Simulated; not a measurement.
# SiHg4Se4: what a guessed cell relaxes into

Aim: relax a trial structure of SiHg4Se4 and see where it ends.

Program: an electronic-structure code. Level of theory: DFT PBE, scalar-relativistic, plane waves, PAW. These are calculated values, not measurements.

## Step 1: The starting structure

It takes space group P-6m2 (No. 187, hexagonal). The conventional cell has a = 6.237 Å, b = 6.237 Å, c = 8.647 Å, α = 90.00°, β = 90.00°, γ = 120.00°. Si (site symmetry -6m2) is surrounded by 6 Hg at 3.20 Å. Hg (site symmetry mm2) is surrounded by 2 Hg at 1.90 Å and 1 Se at 2.51 Å. Hg (site symmetry -6m2) has 2 Se at 1.62 Å in its first shell of neighbours. Se (site symmetry -6m2) is surrounded by 3 Hg at 2.51 Å and 2 Se at 2.71 Å. Se (site symmetry 3m) has 1 Hg at 1.62 Å in its first shell of neighbours. Around Se (site symmetry -6m2) lie 3 Hg at 3.60 Å.

Structure file:

```cif
data_structure
_symmetry_space_group_name_H-M 'P 1'
_symmetry_Int_Tables_number 1
_cell_length_a 6.2371
_cell_length_b 6.2371
_cell_length_c 8.6474
_cell_angle_alpha 90.000
_cell_angle_beta 90.000
_cell_angle_gamma 120.000
_cell_volume 291.33
loop_
_atom_site_label
_atom_site_type_symbol
_atom_site_fract_x
_atom_site_fract_y
_atom_site_fract_z
_atom_site_occupancy
Si1 Si 0.00000 0.00000 0.50000 1
Hg1 Hg 0.56532 0.43468 0.50000 1
Hg2 Hg 0.56532 0.13065 0.50000 1
Hg3 Hg 0.86935 0.43468 0.50000 1
Hg4 Hg 0.33333 0.66667 0.00000 1
Se1 Se 0.33333 0.66667 0.50000 1
Se2 Se 0.33333 0.66667 0.81315 1
Se3 Se 0.33333 0.66667 0.18685 1
Se4 Se 0.00000 0.00000 0.00000 1
```

A structure generator made this guess: random cell by space group and Wyckoff sites (P-6m2, No. 187). Lengths come from tabulated atomic sizes and are only a guess.

## Step 2: Probe: one point on a coarse mesh

input.yaml reads:

```yaml
crystal:
  lattice:
    - [6.23712375, 0.0, 0.0]
    - [-3.11856188, 5.40150762, 0.0]
    - [0.0, 0.0, 8.64739649]
  atoms:
    - { symbol: Si, position: [0.0, 0.0, 0.5] }
    - { symbol: Hg, position: [0.56532299, 0.43467701, 0.5] }
    - { symbol: Hg, position: [0.56532299, 0.13064598, 0.5] }
    - { symbol: Hg, position: [0.86935402, 0.43467701, 0.5] }
    - { symbol: Hg, position: [0.33333333, 0.66666667, 0.0] }
    - { symbol: Se, position: [0.33333333, 0.66666667, 0.5] }
    - { symbol: Se, position: [0.33333333, 0.66666667, 0.8131526] }
    - { symbol: Se, position: [0.33333333, 0.66666667, 0.1868474] }
    - { symbol: Se, position: [0.0, 0.0, 0.0] }
basis:
  ecutwfc: 420
kpoints:
  mp_grid: { grid: [3, 3, 2] }
hamiltonian:
  xc: pbe
scf:
  occupations: { method: gaussian, width: 0.1 }
  lower_state_search: "off"
output:
  forces: true
  stress: true
  eigenvalues: true
```

Launch:

```
$ dft run input.yaml --threads 1 --pin off --max-ram 2560MiB --backend cpu --events-out ev --progress --plain --runs-dir out
```

What it wrote, shortened:

```text
Warning: RAYON_NUM_THREADS=1 ignored (pool sized by the plan → 1); use --threads N
[...]
Pseudopotentials: kind: paw
Pseudopotential: Si, paw, valence charge 4, recommended cutoff 420 eV (normal), Si.paw
Pseudopotential: Hg, paw, valence charge 20, recommended cutoff 420 eV (normal), Hg.paw
Pseudopotential: Se, paw, valence charge 16, recommended cutoff 420 eV (normal), Se.paw
Functional definition: PBE
[...]
Crystal: 9 atoms, lattice volume = 291.330 Å³
Basis set: ecut = 420 eV, 5705 PW (Γ), exchange–correlation on 90×90×120 points (8 copies of the dense FFT grid, shifted against one another)
Bands: 89, of which v1, the nominal top of the filled ones, is band 74 counted from 1 (73 counted from 0)
[...]
Entropy (-TS):   -0.099856 eV (-11.095 meV/atom)
Fermi energy:    6.863182 eV
[...]
--- Forces (eV/Å), atoms counted from 1 ---
  atom   1  Si    -0.00000000     0.00000000     0.00000000
  atom   2  Hg   -58.10676876    33.54795855     0.00000000
  atom   3  Hg     0.00000003   -67.09591715     0.00000000
  atom   4  Hg    58.10676873    33.54795860     0.00000000
  atom   5  Hg     0.00000000     0.00000000     0.00000000
  atom   6  Se     0.00000000    -0.00000000     0.00000000
  atom   7  Se     0.00000000    -0.00000000   -70.74960471
  atom   8  Se     0.00000000    -0.00000000    70.74960471
[...]
--- Stress (GPa, compression-positive) ---
       63.135213       0.000000       0.000000
        0.000000      63.135213       0.000000
        0.000000       0.000000     128.352474
  P = ⅓ Tr σ = 84.8743 GPa (848.743 kbar)
--- Band table (eV; the first three rows and the last of 6) ---
[...]
```

Wall time 9 s (1 thread of Intel Xeon 6975P-C (Granite Rapids), shared host); peak memory 0.54 GiB.

Read-out: pressure 84.9 GPa, largest force 70.75 eV/Å, gap on this mesh none (metal). A cheap, loose relaxation comes first.

## Step 3: Rough relaxation on the coarse mesh

Edit input.yaml of step 2 so:

```diff
@@ -28 +28,6 @@
   eigenvalues: true
+relax:
+  adjacent_minimum: "off"
+  f_tol: 0.04
+  max_steps: 70
+  cell: { stress_tol: 0.4 }
```

Launch:

```
$ dft run input.yaml --threads 1 --pin off --max-ram 2560MiB --backend cpu --events-out ev --progress --plain --runs-dir out
```

What it wrote:

```text
Warning: RAYON_NUM_THREADS=1 ignored (pool sized by the plan → 1); use --threads N
Engine: dft, x86_64-unknown-linux-gnu
Pseudopotentials: kind: paw
Pseudopotential: Si, paw, valence charge 4, recommended cutoff 420 eV (normal), Si.paw
Pseudopotential: Hg, paw, valence charge 20, recommended cutoff 420 eV (normal), Hg.paw
Pseudopotential: Se, paw, valence charge 16, recommended cutoff 420 eV (normal), Se.paw
Functional definition: PBE
  parameter kappa = 0.804
  parameter beta = 0.06672455060314922
  exchange = pbe_x(kappa = kappa, mu = beta*pi^2/3)
  correlation = pbe_c(beta = beta)
Crystal: 9 atoms, lattice volume = 291.330 Å³
Basis set: ecut = 420 eV, 5705 PW (Γ), exchange–correlation on 90×90×120 points (8 copies of the dense FFT grid, shifted against one another)
Bands: 89, of which v1, the nominal top of the filled ones, is band 74 counted from 1 (73 counted from 0)
Symmetry: 12 space group operations
Space group: P-6m2 (ITA 187), of the structure as read, at distance tolerance 6.6e-5 Å
k-points: 6 of 18 (time reversal used)
Non-local potential: Si, projectors of the file, l = 0: 2, l = 1: 2, l = 2: 2
Non-local potential: Hg, projectors of the file, l = 0: 3, l = 1: 2, l = 2: 2, l = 3: 1
Non-local potential: Se, projectors of the file, l = 0: 2, l = 1: 2, l = 2: 3, l = 3: 1
PAW form: soft (Blöchl's): semilocal exchange-correlation on the pseudo side does not see the compensation charge
PAW one-centre angular grid: Si, 110 points (default); XC on 64 Gauss nodes
PAW one-centre angular grid: Hg, 590 points (default); XC on 64 Gauss nodes
PAW one-centre angular grid: Se, 590 points (default); XC on 64 Gauss nodes
Initial density: superposition of atomic densities (neutral atoms: chi_scale 0, normalization atom), corrected by the library's trained network
Initial wavefunctions: pseudopotential atomic-orbital guess
Functional: x = pbe(κ = 0.804, μ = 0.2195149727645171), c = pbe(β = 0.06672455060314922)
SCF iter   1: F=—  HF=-77700.133097 eV  |F-HF|=—  |Δ(HF+E_count)|=         —  Δρ=2.39e-2  dr2=5.71e0  ethr=1.77e-3  ⟨swp⟩=5.8  Hψ=2393  notcnv=0  defer=18
preconditioner: auto → LDOS  [metal: Δε(μ)=0.053 eV  Ē_g=12.157 eV  σ=0.100 eV  W_gap=0.28  n_scr=60 (ndim 8)  ℏωp=19.0 eV  f_vac=0.269  D(μ)=13.51/eV (n_scr^D=108)  β→1.0]
SCF iter   2: F=—  HF=-77700.436896 eV  |F-HF|=—  |Δ(HF+E_count)|=   3.04e-1  Δρ=4.08e-2  dr2=2.10e1  ethr=1.77e-3  ⟨swp⟩=2.2  Hψ=816  notcnv=0  defer=45  recentre
SCF iter   3: F=—  HF=-77699.813737 eV  |F-HF|=—  |Δ(HF+E_count)|=   6.23e-1  Δρ=1.57e-2  dr2=3.89e0  ethr=1.77e-3  ⟨swp⟩=2.0  Hψ=811  notcnv=0  defer=42
SCF iter   4: F=—  HF=-77699.590343 eV  |F-HF|=—  |Δ(HF+E_count)|=   2.23e-1  Δρ=1.00e-2  dr2=1.64e0  ethr=1.77e-3  ⟨swp⟩=1.8  Hψ=588  notcnv=0  defer=43
SCF iter   5: F=—  HF=-77699.502400 eV  |F-HF|=—  |Δ(HF+E_count)|=   8.79e-2  Δρ=2.89e-3  dr2=6.08e-2  ethr=1.11e-3  ⟨swp⟩=1.7  Hψ=534  notcnv=0  defer=43
SCF iter   6: F=—  HF=-77699.499753 eV  |F-HF|=—  |Δ(HF+E_count)|=   2.65e-3  Δρ=1.79e-3  dr2=5.17e-2  ethr=4.11e-5  ⟨swp⟩=1.3  Hψ=580  notcnv=0  defer=43
SCF iter   7: F=—  HF=-77699.497820 eV  |F-HF|=—  |Δ(HF+E_count)|=   1.93e-3  Δρ=9.31e-4  dr2=5.21e-3  ethr=3.49e-5  ⟨swp⟩=1.0  Hψ=488  notcnv=0  defer=43
SCF iter   8: F=—  HF=-77699.497092 eV  |F-HF|=—  |Δ(HF+E_count)|=   7.29e-4  Δρ=6.46e-4  dr2=2.23e-3  ethr=3.52e-6  ⟨swp⟩=2.0  Hψ=718  notcnv=0  defer=43
SCF iter   9: F=—  HF=-77699.496748 eV  |F-HF|=—  |Δ(HF+E_count)|=   3.44e-4  Δρ=3.60e-4  dr2=1.24e-3  ethr=1.51e-6  ⟨swp⟩=2.0  Hψ=667  notcnv=0  defer=43
SCF iter  10: F=—  HF=-77699.496668 eV  |F-HF|=—  |Δ(HF+E_count)|=   7.94e-5  Δρ=2.74e-4  dr2=9.59e-4  ethr=8.40e-7  ⟨swp⟩=2.0  Hψ=590  notcnv=0  defer=43
SCF iter  11: F=—  HF=-77699.496623 eV  |F-HF|=—  |Δ(HF+E_count)|=   4.54e-5  Δρ=1.30e-4  dr2=2.18e-4  ethr=6.48e-7  ⟨swp⟩=1.0  Hψ=488  notcnv=0  defer=43
SCF iter  12: F=—  HF=-77699.496615 eV  |F-HF|=—  |Δ(HF+E_count)|=   8.23e-6  Δρ=3.33e-5  dr2=1.40e-5  ethr=1.47e-7  ⟨swp⟩=1.0  Hψ=488  notcnv=0  defer=43
SCF iter  13: F=—  HF=-77699.496383 eV  |F-HF|=—  |Δ(HF+E_count)|=   2.32e-4  Δρ=1.62e-5  dr2=3.02e-6  ethr=9.48e-9  ⟨swp⟩=1.3  Hψ=492  notcnv=0  defer=43
SCF iter  14: F=—  HF=-77699.496383 eV  |F-HF|=—  |Δ(HF+E_count)|=   1.58e-7  Δρ=5.42e-6  dr2=2.23e-7  ethr=2.04e-9  ⟨swp⟩=1.2  Hψ=489  notcnv=0  defer=43
SCF iter  15: F=-77699.496383 eV  HF=-77699.496383 eV  |F-HF|=1.42e-8  |Δ(HF+E_count)|=   3.09e-8  Δρ=1.59e-6  dr2=1.90e-8  ethr=6.76e-11  ⟨swp⟩=11.7  Hψ=2449  notcnv=0
SCF 1 converged in 15 iterations: F = -77699.496383 eV  dr2 = 1.90e-8
relax step   1: F+E_penalty+E_count = -77699.49638297 eV  Δ(F+E_penalty+E_count) = +0.000e0 eV  max|allowed force component| = 7.075e1 eV/Å  Δτ_max = 0.0000 Å  P = +84.874 GPa  Ω = 291.330 Å³  (15 SCF iters, dr2 threshold 1.00e-7 eV, accepted)
[... from here on, the SCF cycles and remarks between the steps are left out ...]
relax step   2: F+E_penalty+E_count = -77740.33000611 eV  Δ(F+E_penalty+E_count) = -4.083e1 eV  max|allowed force component| = 2.724e1 eV/Å  Δτ_max = 0.1950 Å  P = +34.949 GPa  Ω = 300.139 Å³  energy of the carried Pulay correction = -4.750e-3 eV  (13 SCF iters, dr2 threshold 9.00e-7 eV, accepted)
relax step   3: F+E_penalty+E_count = -77749.40195021 eV  Δ(F+E_penalty+E_count) = -9.072e0 eV  max|allowed force component| = 1.325e1 eV/Å  Δτ_max = 0.0651 Å  P = +19.676 GPa  Ω = 325.970 Å³  energy of the carried Pulay correction = -1.790e-2 eV  (12 SCF iters, dr2 threshold 9.00e-7 eV, accepted)
relax step   4: F+E_penalty+E_count = -77754.68185441 eV  Δ(F+E_penalty+E_count) = -5.280e0 eV  max|allowed force component| = 5.367e0 eV/Å  Δτ_max = 0.0733 Å  P = +9.099 GPa  Ω = 361.651 Å³  energy of the carried Pulay correction = -3.436e-2 eV  (11 SCF iters, dr2 threshold 9.00e-7 eV, accepted)
relax step   5: F+E_penalty+E_count = -77756.69827135 eV  Δ(F+E_penalty+E_count) = -2.016e0 eV  max|allowed force component| = 2.191e0 eV/Å  Δτ_max = 0.0562 Å  P = +3.583 GPa  Ω = 399.792 Å³  energy of the carried Pulay correction = -5.011e-2 eV  (11 SCF iters, dr2 threshold 9.00e-7 eV, accepted)
relax step   6: F+E_penalty+E_count = -77757.33970572 eV  Δ(F+E_penalty+E_count) = -6.414e-1 eV  max|allowed force component| = 2.644e-1 eV/Å  Δτ_max = 0.0899 Å  P = -0.506 GPa  Ω = 448.019 Å³  energy of the carried Pulay correction = -6.776e-2 eV  (11 SCF iters, dr2 threshold 9.00e-7 eV, accepted)
relax step   7: F+E_penalty+E_count = -77757.13488176 eV  Δ(F+E_penalty+E_count) = +2.048e-1 eV  max|allowed force component| = 1.159e0 eV/Å  Δτ_max = 0.0987 Å  P = +1.188 GPa  Ω = 429.633 Å³  energy of the carried Pulay correction = -6.130e-2 eV  (10 SCF iters, dr2 threshold 9.00e-7 eV, rejected (line search))
relax step   8: F+E_penalty+E_count = -77757.35894179 eV  Δ(F+E_penalty+E_count) = -1.924e-2 eV  max|allowed force component| = 1.699e-1 eV/Å  Δτ_max = 0.0268 Å  P = +0.322 GPa  Ω = 436.422 Å³  energy of the carried Pulay correction = -6.372e-2 eV  (14 SCF iters, accepted)
relax step   9: F+E_penalty+E_count = -77757.36462146 eV  Δ(F+E_penalty+E_count) = -5.680e-3 eV  max|allowed force component| = 4.701e-3 eV/Å  Δτ_max = 0.0058 Å  P = +0.011 GPa  Ω = 440.556 Å³  energy of the carried Pulay correction = -6.518e-2 eV  (7 SCF iters, dr2 threshold 9.00e-7 eV, accepted)
relax step  10: F+E_penalty+E_count = -77757.57305726 eV  Δ(F+E_penalty+E_count) = -2.084e-1 eV  max|allowed force component| = 5.169e-3 eV/Å  Δτ_max = 0.0000 Å  P = +0.932 GPa  Ω = 440.556 Å³  stress off target by 1.25e0 GPa  SCF on the basis re-selected at this cell (its energy is not comparable with the rows above)  (11 SCF iters)
relax step  11: F+E_penalty+E_count = -77757.62889633 eV  Δ(F+E_penalty+E_count) = -5.584e-2 eV  max|allowed force component| = 2.080e-2 eV/Å  Δτ_max = 0.0034 Å  P = +0.273 GPa  Ω = 455.649 Å³  energy of the carried Pulay correction = -1.474e-3 eV  (9 SCF iters, dr2 threshold 9.00e-7 eV, accepted)
relax step  12: F+E_penalty+E_count = -77757.63020406 eV  Δ(F+E_penalty+E_count) = -1.308e-3 eV  max|allowed force component| = 2.086e-2 eV/Å  Δτ_max = 0.0000 Å  P = +0.270 GPa  Ω = 455.649 Å³  stress off target by 2.93e-1 GPa  SCF on the basis re-selected at this cell (its energy is not comparable with the rows above)  (9 SCF iters)
basis re-selected at this cell: Δ(F+E_penalty+E_count) = -1.308e-3 eV, ΔP = -0.003 GPa vs the last step (what re-selecting the basis moved, of the pressure what is left beyond the Pulay correction that the steps carried, after the strain that the cell walked since its last selection, with what the two solves' SCF thresholds leave and, on support functions, any second-order correction that the steps lacked; it is no measure of the basis error at this ecutwfc). This SCF's stress stands 2.93e-1 GPa from its target on what of the cell is left free (relax.cell.stress_tol is 4.00e-1 GPa) and its largest allowed force component is 2.09e-2 eV/Å (relax.f_tol is 4.00e-2 eV/Å): within both
SCF converged after 9 iterations
Free energy (F): -77757.630204 eV
Harris-Foulkes:  -77757.630204 eV  (|F-HF|=2.93e-8)
Internal energy: -77757.503516 eV  (E = F + TS)
E sigma→0 (E₀):  -77757.566860 eV
Entropy (-TS):   -0.126688 eV (-14.076 meV/atom)
Fermi energy:    2.042213 eV
--- Per-component energies (eV) ---
  E_band       = -4437.558880
  E_kinetic    = 2914.622158
  E_local      = -35714.476014  (includes V_loc(G=0)·N_el)
  E_nonlocal   = -2064.310527
  E_hartree    = 16398.481053
  E_xc         = -1342.415377
  E_vxc        = -1472.494601  (∫ρ·V_xc dr)
  E_paw        = -47937.145169  (= ΣΔE_a)
  E_vpaw       = -897.866613  (= ΣTr[D̂ρ^β])
  E_aug_tail   = 0.001348  (compensation charges beyond the density's cutoff)
  E_ewald      = -10012.260988
  E_smearing   = -0.126688  (= −TS)
  E_closure    = -0.000000  (closes the sum)
  Σ components = -77757.630204   (vs F -77757.630204, Δ=0.00e0)
--- Forces (eV/Å), atoms counted from 1 ---
  atom   1  Si    -0.00000000    -0.00000000     0.00000000
  atom   2  Hg     0.01806954    -0.01043245     0.00000000
  atom   3  Hg    -0.00000000     0.02086490     0.00000000
  atom   4  Hg    -0.01806954    -0.01043245     0.00000000
  atom   5  Hg    -0.00000000    -0.00000000     0.00000000
  atom   6  Se     0.00000000    -0.00000000     0.00000000
  atom   7  Se     0.00000000     0.00000000     0.00909552
  atom   8  Se     0.00000000     0.00000000    -0.00909552
  atom   9  Se     0.00000000     0.00000000     0.00000000
  max |Σ_I F_I| component: 1.34e-15 eV/Å
--- Stress (GPa, compression-positive) ---
        0.293395      -0.000000       0.000000
       -0.000000       0.293395       0.000000
        0.000000       0.000000       0.222375
  P = ⅓ Tr σ = 0.2697 GPa (2.697 kbar)
--- Band table (eV; the first three rows and the last of 6) ---
  k-point 0: bands = ["-112.8207", "-112.8167", "-112.8167", "-111.8309", "-61.4135", "-61.3389", "-61.3389", "-61.2394", "-61.2394", "-61.2188", "-61.2131", "-61.2102", "-61.2102", "-60.4274", "-60.2037", "-60.2037", "-46.5809", "-46.5730", "-46.5730", "-46.5665", "-46.5665", "-44.7989", "-44.7985", "-44.7377", "-44.7377", "-44.7377", "-44.7377", "-44.5712", "-44.5712", "-44.5712", "-44.5712", "-44.4589", "-44.4589", "-44.4452", "-44.4452", "-44.4407", "-12.4266", "-9.7182", "-9.4843", "-8.7231", "-5.9063", "-5.9063", "-5.7946", "-5.4802", "-5.4302", "-4.8181", "-4.8181", "-4.8115", "-4.8115", "-4.3384", "-4.2914", "-4.2914", "-4.2867", "-4.2867", "-4.2298", "-4.0735", "-3.8457", "-3.8457", "-3.8146", "-3.4474", "-3.4474", "-2.5533", "-2.3355", "-2.1601", "-2.1601", "-1.0023", "0.5803", "0.5803", "1.4175", "1.4175", "1.4777", "1.4777", "1.6862", "2.0016", "2.0016", "2.2935", "3.7079", "3.7079", "3.8659", "4.8688", "5.0631", "6.1225", "6.9590", "6.9590", "7.0598", "7.0997", "7.0997", "8.3615", "8.3615"]
[... 3 lines left out ...]
--- Relaxed structure (10 steps of the walk, 9 accepted, 2 SCFs on fresh bases) ---
  F+E_penalty+E_count = -77757.63020406 eV   max|allowed force component| = 2.086e-2 eV/Å   (the final SCF, on the basis selected at the relaxed cell)
  cell:  # Å, volume = 455.6492 Å³
    - [7.158394192253476, 3.3131467046622717e-9, 0.0]
    - [-3.5791970989960067, 6.199351219137924, 0.0]
    - [0.0, 0.0, 10.267595366167583]
  atoms:
    - { symbol: Si, position: [-2.950059898358835e-17, -1.4726675158289657e-17, 0.49999999999999994] }
    - { symbol: Hg, position: [0.5383196992156211, 0.46168030078437894, 0.49999999999999994] }
    - { symbol: Hg, position: [0.538319699215621, 0.07663939843124214, 0.49999999999999994] }
    - { symbol: Hg, position: [0.923360601568758, 0.4616803007843788, 0.49999999999999994] }
    - { symbol: Hg, position: [0.3333333333333333, 0.6666666666666667, 1.783168407825018e-19] }
    - { symbol: Se, position: [0.3333333333333333, 0.6666666666666667, 0.49999999999999994] }
    - { symbol: Se, position: [0.3333333333333333, 0.6666666666666667, 0.7552107661192337] }
    - { symbol: Se, position: [0.3333333333333333, 0.6666666666666667, 0.24478923388076626] }
    - { symbol: Se, position: [-2.9500598983588353e-17, -1.472667515828966e-17, 1.783168407825018e-19] }
```

Run time: 3.2 min. Hardware: 1 thread of Intel Xeon 6975P-C (Granite Rapids), shared host; peak memory 0.7 GiB.

Step by step:

| step | energy from step 1 (eV/cell) | largest force component (eV/Å) | pressure (GPa) | volume (Å³) |
| --- | --- | --- | --- | --- |
| 1 | 0.0000 | 70.7496 | 84.87 | 291.33 |
| 2 | -40.8336 | 27.2431 | 34.95 | 300.14 |
| 3 | -49.9056 | 13.2479 | 19.68 | 325.97 |
| 4 | -55.1855 | 5.3673 | 9.10 | 361.65 |
| 5 | -57.2019 | 2.1914 | 3.58 | 399.79 |
| 6 | -57.8433 | 0.2644 | -0.51 | 448.02 |
| 7 | -57.6385 | 1.1593 | 1.19 | 429.63 |
| 8 | -57.8626 | 0.1699 | 0.32 | 436.42 |
| 9 | -57.8682 | 0.0047 | 0.01 | 440.56 |
| 10 | -58.0767 | 0.0052 | 0.93 | 440.56 |
| 11 | -58.1325 | 0.0208 | 0.27 | 455.65 |
| 12 | -58.1338 | 0.0209 | 0.27 | 455.65 |

Step 1 is the start. Steps 10, 12 each repeat the geometry before them on a plane-wave basis chosen anew, so the energy can jump there without any move. Step 7 was tried and not accepted.

|  | before | after | change |
| --- | --- | --- | --- |
| a (Å) | 6.237 | 7.158 | +14.8 % |
| b (Å) | 6.237 | 7.158 | +14.8 % |
| c (Å) | 8.647 | 10.268 | +18.7 % |
| volume (Å³/atom) | 32.37 | 50.63 | +56.4 % |
| shortest distance (Å) | 1.616 | 2.513 | +55.6 % |
| space group (0.01 Å) | P-6m2 | P-6m2 | same |

The run keeps the 12 symmetry operations of the start, so it could not have lowered the symmetry.

(Continued in part 2 of 3.)
